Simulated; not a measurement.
# AcAuSi (BaPtSb type): from the first guess to the electronic structure

What volume does AcAuSi (BaPtSb type) take, and is it a metal or an insulator at this level? The pressure is brought towards zero step by step, and the electronic structure follows. The start comes from a prototype table, not from a measured structure.

Method: DFT PBEsol, scalar-relativistic, plane waves, PAW.

2 further runs of the same task are left out: 2 that didn't finish.

## 1. The structure to begin with

The structure is hexagonal, space group P-6m2 (No. 187). Conventional cell: a = 4.592 Å, b = 4.592 Å, c = 4.946 Å, α = 90.00°, β = 90.00°, γ = 120.00°. Ac (site symmetry -6m2) has 6 Au at 3.63 Å and 6 Si at 3.63 Å as nearest neighbours. Around Au (site symmetry -6m2) lie 3 Si at 2.65 Å. Si (site symmetry -6m2) has 3 Au at 2.65 Å and 6 Ac at 3.63 Å as nearest neighbours.

Structure file:

```xyz
3
Lattice="4.5921 0.0000 0.0000 -2.2961 3.9769 0.0000 0.0000 0.0000 4.9455" Properties=species:S:1:pos:R:3 pbc="T T T"
Ac    0.0000    0.0000    0.0000
Au    2.2961    1.3256    2.4728
Si    0.0000    2.6513    2.4728
```

## 2. At the starting volume (PBEsol, 6×6×4 mesh)

input.yaml reads:

```yaml
crystal:
  lattice:
    - [4.5921195101, 0.0, 0.0]
    - [-2.2960597551, 3.9768921529, 0.0]
    - [0.0, 0.0, 4.9455152563]
  atoms:
    - { symbol: Ac, position: [0.0, 0.0, 0.0] }
    - { symbol: Au, position: [0.6666666667, 0.3333333333, 0.5] }
    - { symbol: Si, position: [0.3333333333, 0.6666666667, 0.5] }
basis:
  ecutwfc: 600
  ecutrho_ratio: 5
kpoints:
  mp_grid: { grid: [6, 6, 4] }
hamiltonian:
  xc: pbesol
scf:
  occupations: { method: gaussian, width: 0.05 }
output:
  forces: true
  stress: true
  eigenvalues: true
```

On the command line:

```sh
$ dft run input.yaml --threads 4 --pin off --max-ram 4096MiB --backend cpu --events-out ev --progress --plain --runs-dir out
```

Log, shortened:

```text
Warning: RAYON_NUM_THREADS=4 ignored (pool sized by the plan → 4); use --threads N
[...]
Pseudopotentials: kind: paw
Pseudopotential: Ac, paw, valence charge 21, recommended cutoff 590 eV (normal), Ac.paw
Pseudopotential: Au, paw, valence charge 19, recommended cutoff 420 eV (normal), Au.paw
Pseudopotential: Si, paw, valence charge 4, recommended cutoff 420 eV (normal), Si.paw
Functional definition: PBEsol
[...]
Crystal: 3 atoms, lattice volume = 90.317 Å³
Basis set: ecut = 600 eV, 3037 PW (Γ), exchange–correlation on 90×90×90 points (8 copies of the dense FFT grid, shifted against one another)
Bands: 27, of which v1, the nominal top of the filled ones, is band 22 counted from 1 (21 counted from 0)
[...]
SCF iter  10: F=-29488.670588 eV  HF=-29488.670588 eV  |F-HF|=5.09e-9  |Δ(HF+E_count)|=   2.56e-7  Δρ=2.19e-6  dr2=7.82e-9  ethr=2.27e-10  ⟨swp⟩=15.4  Hψ=3849  notcnv=0
[...]
SCF converged after 10 iterations
Free energy (F): -29488.670588 eV
[...]
E sigma→0 (E₀):  -29488.668966 eV
Entropy (-TS):   -0.003243 eV (-1.081 meV/atom)
Fermi energy:    11.243550 eV
[...]
--- Forces (eV/Å), atoms counted from 1 ---
  atom   1  Ac    -0.00000000    -0.00000000     0.00000000
  atom   2  Au    -0.00000000     0.00000000     0.00000000
  atom   3  Si     0.00000000    -0.00000000    -0.00000000
[...]
--- Stress (GPa, compression-positive) ---
      -11.796739      -0.000000       0.000000
       -0.000000     -11.796739       0.000000
        0.000000       0.000000     -11.291105
  P = ⅓ Tr σ = -11.6282 GPa (-116.282 kbar)
--- Band table (eV; the first three rows and the last of 21) ---
[... band rows left out ...]
[...]
```

It took 5 s on 4 threads of Arm Neoverse N1, shared host; peak memory 0.6 GiB.

Read off: volume 30.106 Å³/atom, pressure -11.63 GPa, no gap.

## 3. Shape and atoms relaxed at this volume (PBEsol, 6×6×4 mesh)

Changes to input.yaml since step 2:

```diff
@@ -22 +22,5 @@
   eigenvalues: true
+relax:
+  f_tol: 0.04
+  max_steps: 40
+  cell: { stress_tol: 0.4, fix: [volume] }
```

On the command line:

```sh
$ dft run input.yaml --threads 4 --pin off --max-ram 4096MiB --backend cpu --events-out ev --progress --plain --runs-dir out
```

Log:

```text
Warning: RAYON_NUM_THREADS=4 ignored (pool sized by the plan → 4); use --threads N
Engine: dft, aarch64-unknown-linux-gnu
[... 5 set-up lines as earlier in the session ...]
  exchange = pbesol_x
  correlation = pbesol_c
Crystal: 3 atoms, lattice volume = 90.317 Å³
Basis set: ecut = 600 eV, 3037 PW (Γ), exchange–correlation on 90×90×90 points (8 copies of the dense FFT grid, shifted against one another)
Bands: 27, of which v1, the nominal top of the filled ones, is band 22 counted from 1 (21 counted from 0)
Symmetry: 12 space group operations
Space group: P-6m2 (ITA 187), of the structure as read, at distance tolerance 4.5e-5 Å
k-points: 21 of 144 (time reversal used)
Non-local potential: Ac, projectors of the file, l = 0: 3, l = 1: 3, l = 2: 3, l = 3: 3
Non-local potential: Au, projectors of the file, l = 0: 3, l = 1: 2, l = 2: 2, l = 3: 1
Non-local potential: Si, projectors of the file, l = 0: 2, l = 1: 2, l = 2: 2
PAW form: soft (Blöchl's): semilocal exchange-correlation on the pseudo side does not see the compensation charge
PAW frozen core: Ac, regenerated for the run's functional, and the local potential with it (the file was generated under x = pbe(κ = 0.804, μ = 0.2195149727645171), c = pbe(β = 0.06672455060314922))
PAW frozen core: Au, regenerated for the run's functional, and the local potential with it (the file was generated under x = pbe(κ = 0.804, μ = 0.2195149727645171), c = pbe(β = 0.06672455060314922))
PAW frozen core: Si, regenerated for the run's functional, and the local potential with it (the file was generated under x = pbe(κ = 0.804, μ = 0.2195149727645171), c = pbe(β = 0.06672455060314922))
PAW one-centre angular grid: Ac, 590 points (default); XC on 64 Gauss nodes
PAW one-centre angular grid: Au, 590 points (default); XC on 64 Gauss nodes
PAW one-centre angular grid: Si, 110 points (default); XC on 64 Gauss nodes
Initial density: superposition of atomic densities (chi_scale 0.1, normalization cell, long waves kept (reshape's long-wave potential 0.00 eV rms))
Initial wavefunctions: pseudopotential atomic-orbital guess
Functional: x = pbesol(κ = 0.804, μ = 0.12345679012345678), c = pbesol(β = 0.046)
SCF iter   1: F=—  HF=-29509.040617 eV  |F-HF|=—  |Δ(HF+E_count)|=         —  Δρ=3.55e-1  dr2=2.81e2  ethr=3.10e-3  ⟨swp⟩=13.1  Hψ=4021  notcnv=0
preconditioner: auto → Kerker (q_TF=auto, 2.420 Å⁻¹)  [metal: Δε(μ)=0.020 eV  Ē_g=3.156 eV  σ=0.050 eV  W_gap=0.22  n_scr=20 (ndim 8)  ℏωp=16.6 eV  f_vac=0.000  D(μ)=8.24/eV (n_scr^D=96)]
SCF iter   2: F=—  HF=-29489.192662 eV  |F-HF|=—  |Δ(HF+E_count)|=    1.98e1  Δρ=4.52e-2  dr2=3.39e0  ethr=3.10e-3  ⟨swp⟩=6.4  Hψ=1963  notcnv=0  defer=6
preconditioner: auto → Resta (q_TF=auto, 2.420 Å⁻¹)  ε∞=5.8  [insulator: Δε(μ)=0.075 eV  Ē_g=8.694 eV  σ=0.050 eV  W_gap=0.51  n_scr=20 (ndim 8)  ℏωp=19.1 eV  f_vac=0.000  D(μ)=1.01/eV (n_scr^D=2)  ε∞_Penn≈5.8]
SCF iter   3: F=—  HF=-29488.842396 eV  |F-HF|=—  |Δ(HF+E_count)|=   3.50e-1  Δρ=2.19e-2  dr2=9.55e-1  ethr=3.10e-3  ⟨swp⟩=3.1  Hψ=1042  notcnv=0  defer=14
SCF iter   4: F=—  HF=-29488.683424 eV  |F-HF|=—  |Δ(HF+E_count)|=   1.59e-1  Δρ=4.07e-3  dr2=5.16e-2  ethr=2.17e-3  ⟨swp⟩=3.3  Hψ=1190  notcnv=0  defer=14
SCF iter   5: F=—  HF=-29488.673698 eV  |F-HF|=—  |Δ(HF+E_count)|=   9.73e-3  Δρ=2.14e-3  dr2=1.36e-2  ethr=1.17e-4  ⟨swp⟩=3.6  Hψ=853  notcnv=0  defer=12
SCF iter   6: F=—  HF=-29488.671011 eV  |F-HF|=—  |Δ(HF+E_count)|=   2.69e-3  Δρ=9.30e-4  dr2=2.25e-3  ethr=3.10e-5  ⟨swp⟩=2.0  Hψ=647  notcnv=0  defer=12
SCF iter   7: F=—  HF=-29488.670606 eV  |F-HF|=—  |Δ(HF+E_count)|=   4.05e-4  Δρ=3.24e-4  dr2=3.00e-4  ethr=5.12e-6  ⟨swp⟩=2.1  Hψ=724  notcnv=0  defer=12
SCF iter   8: F=—  HF=-29488.670527 eV  |F-HF|=—  |Δ(HF+E_count)|=   7.85e-5  Δρ=6.83e-5  dr2=1.12e-5  ethr=6.83e-7  ⟨swp⟩=2.0  Hψ=731  notcnv=0  defer=12
SCF iter   9: F=—  HF=-29488.670588 eV  |F-HF|=—  |Δ(HF+E_count)|=   6.09e-5  Δρ=2.00e-5  dr2=1.04e-6  ethr=2.55e-8  ⟨swp⟩=2.0  Hψ=791  notcnv=0  defer=12
SCF iter  10: F=-29488.670588 eV  HF=-29488.670588 eV  |F-HF|=5.10e-9  |Δ(HF+E_count)|=   2.57e-7  Δρ=2.20e-6  dr2=7.83e-9  ethr=2.27e-10  ⟨swp⟩=15.4  Hψ=3858  notcnv=0
SCF 1 converged in 10 iterations: F = -29488.670588 eV  dr2 = 7.83e-9
relax step   1: F+E_penalty+E_count = -29488.67058769 eV  Δ(F+E_penalty+E_count) = +0.000e0 eV  max|allowed force component| = 1.110e-16 eV/Å  Δτ_max = 0.0000 Å  P = -11.628 GPa  Ω = 90.317 Å³  fix = [volume]  reactions: volume -11.628 GPa  (10 SCF iters, dr2 threshold 1.00e-7 eV, accepted)
Initial density: handed on by an earlier stage of this run
Initial wavefunctions: pseudopotential atomic-orbital guess (no wavefunctions were taken with the density)
iter 1 solved again at ethr=6.68e-8 eV; its pass at ethr=3.10e-3 eV (dr2=2.94e-5 eV) is discarded
SCF iter   1: F=—  HF=-29488.670532 eV  |F-HF|=—  |Δ(HF+E_count)|=         —  Δρ=2.50e-6  dr2=1.01e-8  ethr=6.68e-8  ⟨swp⟩=4.9  Hψ=5438  notcnv=0
preconditioner: auto → Resta (q_TF=auto, 2.420 Å⁻¹)  ε∞=5.3  [insulator: Δε(μ)=0.119 eV  Ē_g=9.240 eV  σ=0.050 eV  W_gap=0.76  n_scr=20 (ndim 8)  ℏωp=19.1 eV  f_vac=0.000  D(μ)=2.59/eV (n_scr^D=20)  ε∞_Penn≈5.3]
SCF iter   2: F=—  HF=-29488.670588 eV  |F-HF|=—  |Δ(HF+E_count)|=   5.53e-5  Δρ=1.18e-6  dr2=1.46e-9  ethr=4.36e-12  ⟨swp⟩=8.7  Hψ=3826  notcnv=0
SCF iter   3: F=-29488.670588 eV  HF=-29488.670588 eV  |F-HF|=7.28e-12  |Δ(HF+E_count)|=  4.73e-11  Δρ=6.65e-7  dr2=5.85e-10  ethr=3.31e-12  ⟨swp⟩=2.9  Hψ=1878  notcnv=0
SCF 2 converged in 3 iterations: F = -29488.670588 eV  dr2 = 5.85e-10
relax step   2: F+E_penalty+E_count = -29488.67058769 eV  Δ(F+E_penalty+E_count) = -4.089e-9 eV  max|allowed force component| = 1.079e-16 eV/Å  Δτ_max = 0.0000 Å  P = -11.628 GPa  Ω = 90.317 Å³  fix = [volume]  reactions: volume -11.628 GPa  stress off target by 3.37e-1 GPa on what of the cell is left free  SCF on the basis re-selected at this cell (its energy is not comparable with the rows above)  (3 SCF iters)
basis re-selected at this cell: Δ(F+E_penalty+E_count) = -4.089e-9 eV, ΔP = +0.000 GPa vs the last step (what re-selecting the basis moved, of the pressure what is left beyond the Pulay correction that the steps carried, after the strain that the cell walked since its last selection, with what the two solves' SCF thresholds leave and, on support functions, any second-order correction that the steps lacked; it is no measure of the basis error at this ecutwfc). This SCF's stress stands 3.37e-1 GPa from its target on what of the cell is left free (relax.cell.stress_tol is 4.00e-1 GPa) and its largest allowed force component is 1.08e-16 eV/Å (relax.f_tol is 4.00e-2 eV/Å): within both
SCF converged after 3 iterations
Free energy (F): -29488.670588 eV
Harris-Foulkes:  -29488.670588 eV  (|F-HF|=7.28e-12)
Internal energy: -29488.667344 eV  (E = F + TS)
E sigma→0 (E₀):  -29488.668966 eV
Entropy (-TS):   -0.003243 eV (-1.081 meV/atom)
Fermi energy:    11.243543 eV
--- Per-component energies (eV) ---
  E_band       = -1050.197356
  E_kinetic    = 1031.184938
  E_local      = -6279.375394  (includes V_loc(G=0)·N_el)
  E_nonlocal   = 732.343284
  E_hartree    = 2403.579551
  E_xc         = -891.558519
  E_vxc        = -540.639196  (∫ρ·V_xc dr)
  E_paw        = -21541.409654  (= ΣΔE_a)
  E_vpaw       = -800.870664  (= ΣTr[D̂ρ^β])
  E_aug_tail   = 0.000700  (compensation charges beyond the density's cutoff)
  E_ewald      = -4944.011099
  E_core_change = 0.578849  (= ΣΔE_core)
  E_smearing   = -0.003243  (= −TS)
  E_closure    = 0.000000  (closes the sum)
  Σ components = -29488.670588   (vs F -29488.670588, Δ=0.00e0)
--- Forces (eV/Å), atoms counted from 1 ---
  atom   1  Ac    -0.00000000    -0.00000000     0.00000000
  atom   2  Au    -0.00000000     0.00000000     0.00000000
  atom   3  Si     0.00000000    -0.00000000    -0.00000000
  max |Σ_I F_I| component: 1.02e-16 eV/Å
--- Stress (GPa, compression-positive) ---
      -11.796681      -0.000000       0.000000
       -0.000000     -11.796681       0.000000
        0.000000       0.000000     -11.291114
  P = ⅓ Tr σ = -11.6282 GPa (-116.282 kbar)
--- Band table (eV; the first three rows and the last of 21) ---
  k-point 0: bands = ["-94.7751", "-63.9023", "-63.9023", "-63.8984", "-63.8914", "-63.8914", "-46.1550", "-46.1550", "-46.0646", "-24.6549", "-4.2261", "-4.1325", "-4.1325", "2.4102", "6.1072", "6.1072", "6.5879", "6.8879", "6.8879", "10.5732", "11.1476", "11.3529", "11.3529", "11.7100", "14.2731", "14.2731", "14.7249"]
[... 3 lines left out ...]
--- Relaxed structure (1 steps of the walk, 1 accepted, 1 SCFs on fresh bases) ---
  F+E_penalty+E_count = -29488.67058769 eV   max|allowed force component| = 1.079e-16 eV/Å   (the final SCF, on the basis selected at the relaxed cell)
  cell:  # Å, volume = 90.3168 Å³
    - [4.592119510064925, 2.8867586441766927e-11, 0.0]
    - [-2.2960597550574624, 3.976892152915942, 0.0]
    - [0.0, 0.0, 4.9455152563]
  atoms:
    - { symbol: Ac, position: [0.0, 0.0, 0.0] }
    - { symbol: Au, position: [0.6666666666666665, 0.33333333333333326, 0.5] }
    - { symbol: Si, position: [0.33333333333333326, 0.6666666666666666, 0.5] }
```

Wall time 10 s (4 threads of Arm Neoverse N1, shared host); peak memory 0.63 GiB.

How the relaxation went:

```
step  energy from step 1 (meV/atom)  largest force component (eV/Å)  pressure (GPa)  volume (Å³/atom)
   1                            0.0                           0.000          -11.63            30.106
   2                            0.0                           0.000          -11.63            30.106
```

Step 1 is the start. Step 2 repeats the geometry before it on a plane-wave basis chosen anew for the final cell, which leaves the energy as it was. The run keeps the 12 symmetry operations that it found, so it can't reach a distortion that breaks them.

Result: volume 30.106 Å³/atom, pressure -11.63 GPa, no gap.

## 4. Next volume: 28.600 Å³/atom, shape and atoms relaxed (PBEsol, 6×6×4 mesh)

Changes to input.yaml since step 3:

```diff
@@ -2,5 +2,5 @@
   lattice:
-    - [4.5921195101, 0.0, 0.0]
-    - [-2.2960597551, 3.9768921529, 0.0]
-    - [0.0, 0.0, 4.9455152563]
+    - [4.514271937, 0.0, 0.0]
+    - [-2.2571359685, 3.909474177, 0.0]
+    - [0.0, 0.0, 4.8616767674]
   atoms:
```

On the command line:

```sh
$ dft run input.yaml --threads 4 --pin off --max-ram 4096MiB --backend cpu --events-out ev --progress --plain --runs-dir out
```

Log:

```text
Warning: RAYON_NUM_THREADS=4 ignored (pool sized by the plan → 4); use --threads N
[... 8 set-up lines as earlier in the session ...]
Crystal: 3 atoms, lattice volume = 85.801 Å³
Basis set: ecut = 600 eV, 2857 PW (Γ), exchange–correlation on 90×90×90 points (8 copies of the dense FFT grid, shifted against one another)
Bands: 27, of which v1, the nominal top of the filled ones, is band 22 counted from 1 (21 counted from 0)
[... 1 set-up line as earlier in the session ...]
Space group: P-6m2 (ITA 187), of the structure as read, at distance tolerance 4.4e-5 Å
k-points: 21 of 144 (time reversal used)
[... 13 set-up lines as earlier in the session ...]
SCF iter   1: F=—  HF=-29508.931795 eV  |F-HF|=—  |Δ(HF+E_count)|=         —  Δρ=3.49e-1  dr2=2.52e2  ethr=3.10e-3  ⟨swp⟩=12.8  Hψ=3951  notcnv=0
preconditioner: auto → Kerker (q_TF=auto, 2.441 Å⁻¹)  [metal: Δε(μ)=0.036 eV  Ē_g=7.388 eV  σ=0.050 eV  W_gap=0.38  n_scr=20 (ndim 8)  ℏωp=19.6 eV  f_vac=0.000  D(μ)=6.20/eV (n_scr^D=70)]
SCF iter   2: F=—  HF=-29489.599305 eV  |F-HF|=—  |Δ(HF+E_count)|=    1.93e1  Δρ=4.72e-2  dr2=3.83e0  ethr=3.10e-3  ⟨swp⟩=6.2  Hψ=1940  notcnv=0  defer=6
preconditioner: auto → Resta (q_TF=auto, 2.441 Å⁻¹)  ε∞=6.0  [insulator: Δε(μ)=0.128 eV  Ē_g=8.818 eV  σ=0.050 eV  W_gap=0.92  n_scr=20 (ndim 8)  ℏωp=19.6 eV  f_vac=0.000  D(μ)=0.34/eV (n_scr^D=0)  ε∞_Penn≈6.0]
SCF iter   3: F=—  HF=-29489.179488 eV  |F-HF|=—  |Δ(HF+E_count)|=   4.20e-1  Δρ=2.30e-2  dr2=1.06e0  ethr=3.10e-3  ⟨swp⟩=3.1  Hψ=1018  notcnv=0  defer=13
SCF iter   4: F=—  HF=-29488.982101 eV  |F-HF|=—  |Δ(HF+E_count)|=   1.97e-1  Δρ=3.47e-3  dr2=3.48e-2  ethr=2.41e-3  ⟨swp⟩=4.2  Hψ=1275  notcnv=0  defer=13
SCF iter   5: F=—  HF=-29488.975731 eV  |F-HF|=—  |Δ(HF+E_count)|=   6.37e-3  Δρ=1.96e-3  dr2=1.10e-2  ethr=7.90e-5  ⟨swp⟩=3.4  Hψ=875  notcnv=0  defer=12
SCF iter   6: F=—  HF=-29488.973396 eV  |F-HF|=—  |Δ(HF+E_count)|=   2.34e-3  Δρ=8.56e-4  dr2=1.71e-3  ethr=2.50e-5  ⟨swp⟩=2.0  Hψ=650  notcnv=0  defer=11
SCF iter   7: F=—  HF=-29488.973049 eV  |F-HF|=—  |Δ(HF+E_count)|=   3.46e-4  Δρ=2.06e-4  dr2=1.16e-4  ethr=3.90e-6  ⟨swp⟩=2.0  Hψ=728  notcnv=0  defer=11
SCF iter   8: F=—  HF=-29488.973029 eV  |F-HF|=—  |Δ(HF+E_count)|=   2.04e-5  Δρ=7.64e-5  dr2=1.28e-5  ethr=2.64e-7  ⟨swp⟩=2.0  Hψ=728  notcnv=0  defer=11
SCF iter   9: F=—  HF=-29488.973085 eV  |F-HF|=—  |Δ(HF+E_count)|=   5.56e-5  Δρ=1.46e-5  dr2=5.31e-7  ethr=2.91e-8  ⟨swp⟩=2.0  Hψ=778  notcnv=0  defer=11
SCF iter  10: F=-29488.973085 eV  HF=-29488.973085 eV  |F-HF|=6.25e-9  |Δ(HF+E_count)|=   1.21e-7  Δρ=2.45e-6  dr2=8.45e-9  ethr=2.27e-10  ⟨swp⟩=14.4  Hψ=3683  notcnv=0
SCF 1 converged in 10 iterations: F = -29488.973085 eV  dr2 = 8.45e-9
relax step   1: F+E_penalty+E_count = -29488.97308454 eV  Δ(F+E_penalty+E_count) = +0.000e0 eV  max|allowed force component| = 7.401e-17 eV/Å  Δτ_max = 0.0000 Å  P = -9.714 GPa  Ω = 85.801 Å³  fix = [volume]  reactions: volume -9.714 GPa  (10 SCF iters, dr2 threshold 1.00e-7 eV, accepted)
[... 2 set-up lines as earlier in the session ...]
iter 1 solved again at ethr=6.98e-8 eV; its pass at ethr=3.10e-3 eV (dr2=3.07e-5 eV) is discarded
SCF iter   1: F=—  HF=-29488.973010 eV  |F-HF|=—  |Δ(HF+E_count)|=         —  Δρ=2.71e-6  dr2=1.02e-8  ethr=6.98e-8  ⟨swp⟩=4.5  Hψ=5313  notcnv=0
preconditioner: auto → Resta (q_TF=auto, 2.441 Å⁻¹)  ε∞=5.3  [insulator: Δε(μ)=0.130 eV  Ē_g=9.418 eV  σ=0.050 eV  W_gap=0.80  n_scr=20 (ndim 8)  ℏωp=19.6 eV  f_vac=0.000  D(μ)=2.58/eV (n_scr^D=20)  ε∞_Penn≈5.3]
SCF iter   2: F=—  HF=-29488.973085 eV  |F-HF|=—  |Δ(HF+E_count)|=   7.44e-5  Δρ=1.10e-6  dr2=1.17e-9  ethr=4.36e-12  ⟨swp⟩=8.4  Hψ=3887  notcnv=0
SCF iter   3: F=-29488.973085 eV  HF=-29488.973085 eV  |F-HF|=3.64e-12  |Δ(HF+E_count)|=  1.82e-11  Δρ=6.28e-7  dr2=4.64e-10  ethr=2.66e-12  ⟨swp⟩=2.7  Hψ=1893  notcnv=0
SCF 2 converged in 3 iterations: F = -29488.973085 eV  dr2 = 4.64e-10
relax step   2: F+E_penalty+E_count = -29488.97308454 eV  Δ(F+E_penalty+E_count) = -4.664e-9 eV  max|allowed force component| = 9.560e-17 eV/Å  Δτ_max = 0.0000 Å  P = -9.714 GPa  Ω = 85.801 Å³  fix = [volume]  reactions: volume -9.714 GPa  stress off target by 3.66e-2 GPa on what of the cell is left free  SCF on the basis re-selected at this cell (its energy is not comparable with the rows above)  (3 SCF iters)
basis re-selected at this cell: Δ(F+E_penalty+E_count) = -4.664e-9 eV, ΔP = +0.000 GPa vs the last step (what re-selecting the basis moved, of the pressure what is left beyond the Pulay correction that the steps carried, after the strain that the cell walked since its last selection, with what the two solves' SCF thresholds leave and, on support functions, any second-order correction that the steps lacked; it is no measure of the basis error at this ecutwfc). This SCF's stress stands 3.66e-2 GPa from its target on what of the cell is left free (relax.cell.stress_tol is 4.00e-1 GPa) and its largest allowed force component is 9.56e-17 eV/Å (relax.f_tol is 4.00e-2 eV/Å): within both
SCF converged after 3 iterations
Free energy (F): -29488.973085 eV
Harris-Foulkes:  -29488.973085 eV  (|F-HF|=3.64e-12)
Internal energy: -29488.969857 eV  (E = F + TS)
E sigma→0 (E₀):  -29488.971471 eV
Entropy (-TS):   -0.003228 eV (-1.076 meV/atom)
Fermi energy:    11.972714 eV
--- Per-component energies (eV) ---
  E_band       = -1017.900425
  E_kinetic    = 1033.581679
  E_local      = -6143.254498  (includes V_loc(G=0)·N_el)
  E_nonlocal   = 732.370569
  E_hartree    = 2351.262537
  E_xc         = -892.857592
  E_vxc        = -542.366034  (∫ρ·V_xc dr)
  E_paw        = -21541.382722  (= ΣΔE_a)
  E_vpaw       = -800.757800  (= ΣTr[D̂ρ^β])
  E_aug_tail   = 0.000746  (compensation charges beyond the density's cutoff)
  E_ewald      = -5029.269424
  E_core_change = 0.578849  (= ΣΔE_core)
  E_smearing   = -0.003228  (= −TS)
  E_closure    = 0.000000  (closes the sum)
  Σ components = -29488.973085   (vs F -29488.973085, Δ=0.00e0)
--- Forces (eV/Å), atoms counted from 1 ---
  atom   1  Ac    -0.00000000    -0.00000000     0.00000000
  atom   2  Au     0.00000000     0.00000000     0.00000000
  atom   3  Si     0.00000000    -0.00000000     0.00000000
  max |Σ_I F_I| component: 1.76e-16 eV/Å
--- Stress (GPa, compression-positive) ---
       -9.732628       0.000000       0.000000
        0.000000      -9.732628       0.000000
        0.000000       0.000000      -9.677776
  P = ⅓ Tr σ = -9.7143 GPa (-97.143 kbar)
--- Band table (eV; the first three rows and the last of 21) ---
  k-point 0: bands = ["-94.1940", "-62.9376", "-62.9376", "-62.9338", "-62.9268", "-62.9268", "-45.5770", "-45.5770", "-45.4771", "-23.7194", "-3.3366", "-3.2113", "-3.2113", "2.8936", "6.6159", "6.6159", "7.1351", "7.4531", "7.4531", "11.3052", "11.8623", "12.0866", "12.0866", "12.6793", "15.1332", "15.1332", "15.6495"]
[... 3 lines left out ...]
--- Relaxed structure (1 steps of the walk, 1 accepted, 1 SCFs on fresh bases) ---
  F+E_penalty+E_count = -29488.97308454 eV   max|allowed force component| = 9.560e-17 eV/Å   (the final SCF, on the basis selected at the relaxed cell)
  cell:  # Å, volume = 85.8010 Å³
    - [4.51427193698084, 0.0, 0.0]
    - [-2.25713596849042, 3.909474177016593, 0.0]
    - [0.0, 0.0, 4.8616767674]
  atoms:
    - { symbol: Ac, position: [0.0, 0.0, 0.0] }
    - { symbol: Au, position: [0.6666666666666666, 0.3333333333333333, 0.49999999999999994] }
    - { symbol: Si, position: [0.3333333333333333, 0.6666666666666666, 0.49999999999999994] }
```

Wall time 9.9 s (4 threads of Arm Neoverse N1, shared host); peak memory 0.62 GiB.

The steps of the relaxation:

```
step  energy from step 1 (meV/atom)  largest force component (eV/Å)  pressure (GPa)  volume (Å³/atom)
   1                            0.0                           0.000           -9.71            28.600
   2                            0.0                           0.000           -9.71            28.600
```

Step 1 is the start. Step 2 repeats the geometry before it on a plane-wave basis chosen anew for the final cell, which leaves the energy as it was. The run keeps the 12 symmetry operations that it found, so it can't reach a distortion that breaks them.

This gives: volume 28.600 Å³/atom, pressure -9.71 GPa, no gap.

[end of part 1 of 3]
